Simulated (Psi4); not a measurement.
# TlCl (SMILES [Cl][Tl]): wB97X-D/def2-SVP (core potential, sweep point 5)

Aim: the vertical electron affinity of TlCl at wB97X-D/def2-SVP (core potential, sweep point 5), from 2 runs. 

The results are computed with Psi4 1.11.

4 further runs of the same task are left out: 4 set aside as unsound or not needed.

## 1. The molecule

TlCl has 2 atoms, charge 0, and is taken as a singlet. SMILES: `[Cl][Tl]`. The bond length is the measured one.

Bond lengths: Cl1–Tl2 2.485 Å.

## 2. A single-point energy at wB97X-D/def2-SVP (core potential, sweep point 5)

Contents of calc.py:

```python
import psi4

psi4.set_memory(1600000000)
psi4.set_num_threads(1)
psi4.core.set_output_file('psi4.out', False)

mol = psi4.geometry("""
0 1
Cl     0.00000000     0.00000000     0.00000000
Tl     0.00000000     0.00000000     4.69564061
units bohr
symmetry c1
""")

psi4.set_options(dict(basis='def2-SVP', reference='rks', puream=True, scf_type='pk', dft_radial_points=75, dft_spherical_points=302))

energy_value, wavefunction = psi4.energy('wb97x-d', molecule=mol, return_wfn=True)
print(f'wb97x-d energy: {energy_value:.10f} Eh')
```

Run with:

```console
python calc.py
```

psi4.out:

```text
[...]
    !!!  WARNING: ECP capability is in beta. Please check occupations closely.  !!!
[...]
  Running in c1 symmetry.
[...]
  Nuclear repulsion =   76.027965010720877
[...]
  Multiplicity = 1
[...]
  Nalpha       = 19
  Nbeta        = 19
[...]
    Number of basis functions: 44
[...]
   @RKS iter   1:  -632.62542079754076   -1.26627e+00   7.03227e-03 ADIIS/DIIS
[...]
   @RKS iter   8:  -632.68547899970133   -2.11264e-09   2.00709e-07 DIIS
[...]
    Orbital Energies [Eh]
    ---------------------
    Doubly Occupied:
       1A   -101.603019     2A     -9.509271     3A     -7.258678
       4A     -7.255897     5A     -7.255897     6A     -5.131242
       7A     -3.098649     8A     -3.098649     9A     -3.091507
      10A     -0.841676    11A     -0.740469    12A     -0.740468
      13A     -0.734640    14A     -0.734640    15A     -0.727393
      16A     -0.486833    17A     -0.349119    18A     -0.349119
      19A     -0.330515
[...]
  @RKS Final Energy:  -632.68547899970133
   => Energetics <=
    Nuclear Repulsion Energy =             76.0279650107208766
    One-Electron Energy =               -1089.8588006086413316
    Two-Electron Energy =                 412.0025526095397481
    DFT Exchange-Correlation Energy =     -30.8571012243723892
    Empirical Dispersion Energy =          -0.0000947869481980
    VV10 Nonlocal Energy =                  0.0000000000000000
    Total Energy =                       -632.6854789997013313
[...]
 Multipole Moments:
 ------------------------------------------------------------------------------------
     Multipole            Electronic (a.u.)      Nuclear  (a.u.)        Total (a.u.)
 ------------------------------------------------------------------------------------
 L = 1.  Multiply by 2.5417464519 to convert [e a0] to [Debye]
 Dipole X            :         -0.0000003            0.0000000           -0.0000003
 Dipole Y            :          0.0000000            0.0000000            0.0000000
 Dipole Z            :         55.4144912          -53.8212269            1.5932643
 Magnitude           :                                                    1.5932643
[...]
```

The script printed:

```text
wb97x-d energy: -632.6854789997 Eh
```

Run time: 1.9 s. Hardware: 1 thread of Intel Xeon 6975P-C (Granite Rapids), shared host; peak memory 0.25 GiB.

## 3. The doublet anion, same level

Contents of run.py:

```python
import psi4

psi4.set_memory('1600 MB')
psi4.set_num_threads(1)
psi4.core.set_output_file('run.log', False)

molecule = psi4.geometry("""
-1 2
Cl     0.00000000     0.00000000     0.00000000
Tl     0.00000000     0.00000000     4.69564061
units au
symmetry c1
""")

psi4.set_options({
    'basis': 'def2-SVP',
    'reference': 'uks',
    'puream': True,
    'scf_type': 'pk',
    'dft_radial_points': 75,
    'dft_spherical_points': 302,
    'maxiter': 150,
})

result = psi4.energy('wb97x-d')
print('E =', round(result, 9))
for k, v in sorted(psi4.core.scalar_variables().items()):
    print(f'{k:45s} {v:18.10f}')
```

Run with:

```console
python run.py
```

run.log:

```text
[...]
    !!!  WARNING: ECP capability is in beta. Please check occupations closely.  !!!
[...]
  Running in c1 symmetry.
[...]
  Nuclear repulsion =   76.027965010720877
[...]
  Multiplicity = 2
[...]
  Nalpha       = 20
  Nbeta        = 19
[...]
    Number of basis functions: 44
[...]
   @UKS iter   1:  -632.57826533979767   -1.21912e+00   8.42587e-03 DIIS/ADIIS
[...]
   @UKS iter   8:  -632.67703238524280   -1.07024e-07   8.64525e-07 DIIS
[...]
   @S^2 Observed:                7.511495815E-01
[...]
    Orbital Energies [Eh]
    ---------------------
    Alpha Occupied:
       1A   -101.409104     2A     -9.315816     3A     -7.065106
       4A     -7.062971     5A     -7.062502     6A     -4.900847
       7A     -2.869719     8A     -2.863641     9A     -2.861476
      10A     -0.650491    11A     -0.508491    12A     -0.508471
      13A     -0.505246    14A     -0.500389    15A     -0.498860
      16A     -0.280525    17A     -0.166793    18A     -0.165512
      19A     -0.135874    20A      0.020117
    Alpha Virtual:
      21A      0.181914    22A      0.240810    23A      0.397866
      24A      0.423389    25A      0.423961    26A      0.453964
[...]
  @UKS Final Energy:  -632.67703238524280
   => Energetics <=
    Nuclear Repulsion Energy =             76.0279650107208766
    One-Electron Energy =               -1097.8812295850177634
    Two-Electron Energy =                 420.1106523555389458
    DFT Exchange-Correlation Energy =     -30.9343253795366415
    Empirical Dispersion Energy =          -0.0000947869481980
    VV10 Nonlocal Energy =                  0.0000000000000000
    Total Energy =                       -632.6770323852427964
[...]
 Multipole Moments:
 ------------------------------------------------------------------------------------
     Multipole            Electronic (a.u.)      Nuclear  (a.u.)        Total (a.u.)
 ------------------------------------------------------------------------------------
 L = 1.  Multiply by 2.5417464519 to convert [e a0] to [Debye]
 Dipole X            :         -0.0000004            0.0000000           -0.0000004
 Dipole Y            :         -0.0000003            0.0000000           -0.0000003
 Dipole Z            :         55.0003643          -53.8212269            1.1791373
 Magnitude           :                                                    1.1791373
[...]
```

Standard output:

```text
E = -632.677032385
CURRENT ENERGY                                   -632.6770323852
CURRENT REFERENCE ENERGY                         -632.6770323852
DD SOLVATION ENERGY                                 0.0000000000
DFT FUNCTIONAL TOTAL ENERGY                      -632.6769375983
DFT TOTAL ENERGY                                 -632.6770323852
DFT VV10 ENERGY                                     0.0000000000
DFT XC ENERGY                                     -30.9343253795
DISPERSION CORRECTION ENERGY                       -0.0000947869
GRID ELECTRONS ALPHA                               20.0000014443
GRID ELECTRONS BETA                                19.0000014521
GRID ELECTRONS TOTAL                               39.0000028964
NUCLEAR REPULSION ENERGY                           76.0279650107
ONE-ELECTRON ENERGY                             -1097.8812295850
PCM POLARIZATION ENERGY                             0.0000000000
PE ENERGY                                           0.0000000000
SCF ITERATION ENERGY                             -632.6770323852
SCF ITERATIONS                                      8.0000000000
SCF TOTAL ENERGY                                 -632.6770323852
TWO-ELECTRON ENERGY                               420.1106523555
WB97X-D DISPERSION CORRECTION ENERGY               -0.0000947869
XC GRID RADIAL POINTS                              75.0000000000
XC GRID SPHERICAL POINTS                          302.0000000000
XC GRID TOTAL POINTS                            41595.0000000000
```

Wall time 3 s (1 thread of Intel Xeon 6975P-C (Granite Rapids), shared host); peak memory 0.25 GiB.

## 4. Outcome

Level: wB97X-D/def2-SVP (core potential, sweep point 5).

| quantity | value |
| --- | --- |
| singlet TlCl: total energy | -632.68548 Eh |
| singlet TlCl: dipole moment | 4.05 D |
| singlet TlCl: HOMO energy | -8.99 eV |
| singlet TlCl: LUMO energy | -0.08 eV |
| singlet TlCl: HOMO–LUMO gap | 8.92 eV |
| singlet TlCl: dispersion energy | -0.25 kJ/mol |
| doublet anion: total energy | -632.67703 Eh |
| doublet anion: HOMO energy (highest over α and β) | 0.55 eV |
| doublet anion: LUMO energy (lowest over α and β) | 4.91 eV |
| doublet anion: dispersion energy | -0.25 kJ/mol |
| doublet anion: ⟨S²⟩ | 0.751 |
| vertical electron affinity (to the doublet anion) | -0.230 eV |

The anion lies 0.23 eV (22.2 kJ/mol) above the neutral: the electron isn't bound at this level, and such a value depends on the basis. Without diffuse functions anions come out too high. The HOMO (doublet anion) lies at positive energy, 0.55 eV; only total energies tell whether the electron is bound.
